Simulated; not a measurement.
I need a geometry optimisation of C₄H₇NSe, SMILES N#CCCC[SeH]. Use the program through its Python package. Use: B3LYP, def2-SVP basis, multiplicity 1.

The script reads `c4h7nse.xyz`:
```text
13

N     3.53960    0.71080   -0.12590
C     2.44170    0.52550    0.18930
C     1.04980    0.29080    0.58920
C     0.23670   -0.24010   -0.59660
C    -1.21420   -0.53740   -0.20980
Se   -2.22140    1.10490    0.10110
H     1.03860   -0.44710    1.41950
H     0.62250    1.24800    0.95430
H     0.25230    0.49580   -1.43060
H     0.70070   -1.18290   -0.96200
H    -1.25180   -1.17430    0.69970
H    -1.70510   -1.08870   -1.03960
H    -3.48950    0.29470    0.41130
```

The script, `opt.py`:
```python
"""Geometry optimisation of C4H7NSe."""

import dft as az
import numpy as np

config = {
    "basis": "def2-SVP",
    "xc": "b3lyp",
}

molecule = az.Crystal.molecule_from_extxyz("c4h7nse.xyz")

calculation = molecule.calculation()
calculation = calculation.basis(gaussian=config["basis"]).functional(config["xc"])
symbols = [site.symbol for site in molecule.cartesian_sites]
start = np.array([site.position_ang for site in molecule.cartesian_sites], dtype=float)
def progress(event):
    if event["event"] == "relax_step":
        row = event["data"]
        print(f"step {row['step']:3d}  E = {row['lagrangian_ev']:.6f} eV  max force {row['allowed_force_max_ev_ang']:.4f} eV/A")


rep = calculation.relax(force_tolerance=0.02).session().plan().execute(on_event=progress).report
end = np.array(rep["positions_ang"])

print("reference energy %16.6f eV" % rep["reference_energy_ev"])
print("total energy     %16.6f eV" % rep["free_energy_ev"])
print("occupied (up, down):", rep["n_occupied"], " virtual:", rep["n_virtual"], " frozen:", rep["n_frozen"])

print("bond        before    after (A)")
for i, j in [(0, 1), (1, 2), (2, 3), (2, 6), (2, 7), (3, 4), (3, 8), (3, 9), (4, 5), (4, 10), (4, 11), (5, 12)]:
    d0, d1 = (np.linalg.norm(xyz[i] - xyz[j]) for xyz in (start, end))
    print(f"{symbols[i]}{i}-{symbols[j]}{j}".ljust(10), f"{d0:8.4f} {d1:8.4f}")
with open("c4h7nse_opt.xyz", "w") as handle:
    handle.write(f"{len(symbols)}\nrelaxed C4H7NSe\n")
    handle.writelines(f"{s:2s} {x:11.6f} {y:11.6f} {z:11.6f}\n" for s, (x, y, z) in zip(symbols, end))
```

```console
$ python opt.py
step   1  E = -71089.932901 eV  max force 1.3369 eV/A
step   2  E = -71090.002109 eV  max force 0.5224 eV/A
step   3  E = -71090.021490 eV  max force 0.0978 eV/A
step   4  E = -71090.023129 eV  max force 0.0567 eV/A
step   5  E = -71090.024008 eV  max force 0.0240 eV/A
step   6  E = -71090.024637 eV  max force 0.0500 eV/A
step   7  E = -71089.973997 eV  max force 1.2161 eV/A
step   8  E = -71090.025397 eV  max force 0.0292 eV/A
step   9  E = -71090.026069 eV  max force 0.1271 eV/A
step  10  E = -71090.026629 eV  max force 0.0457 eV/A
step  11  E = -71090.027100 eV  max force 0.0147 eV/A
step  12  E = -71090.027059 eV  max force 0.1003 eV/A
step  13  E = -71090.027399 eV  max force 0.0209 eV/A
step  14  E = -71090.027254 eV  max force 0.0955 eV/A
step  15  E = -71090.027564 eV  max force 0.0236 eV/A
step  16  E = -71090.027621 eV  max force 0.0466 eV/A
step  17  E = -71090.027682 eV  max force 0.0397 eV/A
step  18  E = -71090.027798 eV  max force 0.0031 eV/A
step  19  E = -71090.027851 eV  max force 0.0054 eV/A
step  20  E = -71090.026928 eV  max force 0.1470 eV/A
step  21  E = -71090.027915 eV  max force 0.0151 eV/A
reference energy    -71090.028170 eV
total energy        -71090.028170 eV
occupied (up, down): [36, 36]  virtual: [101, 101]  frozen: 0
bond        before    after (A)
N0-C1        1.1572   1.1587
C1-C2        1.4671   1.4639
C2-C3        1.5327   1.5406
C2-H6        1.1109   1.1037
C2-H7        1.1100   1.1028
C3-C4        1.5307   1.5279
C3-H8        1.1124   1.1032
C3-H9        1.1125   1.1034
C4-Se5       1.9515   1.9931
C4-H10       1.1110   1.0995
C4-H11       1.1106   1.0983
Se5-H12      1.5365   1.4758
```

It writes `c4h7nse_opt.xyz`:
```text
13
relaxed C4H7NSe
N     3.522956    0.806457   -0.017712
C     2.419290    0.580153    0.253119
C     1.020586    0.286312    0.569682
C     0.241885   -0.288596   -0.628825
C    -1.225109   -0.582652   -0.318995
Se   -2.278619    1.088308   -0.053534
H     0.999090   -0.424354    1.413863
H     0.538167    1.210827    0.928550
H     0.321050    0.402815   -1.484822
H     0.721767   -1.227878   -0.952801
H    -1.322762   -1.184387    0.596018
H    -1.682781   -1.139050   -1.147949
H    -3.275619    0.472045    0.843307
```

What to keep in mind:
- Total energies depend on the basis set; only differences at equal settings carry meaning.
- The end point is the stationary point reached from this start; no frequency run checks that it is a minimum, and the basis set is modest.
- b3lyp holds the VWN-RPA fit, as in Gaussian; the form of ORCA and Turbomole is b3lyp5.
- The whole script took 3.7 min on 1 thread of Arm Neoverse V1 (shared host), peak memory 0.45 GiB.

(Lines on the test bed's own set-up are left out of the output.)
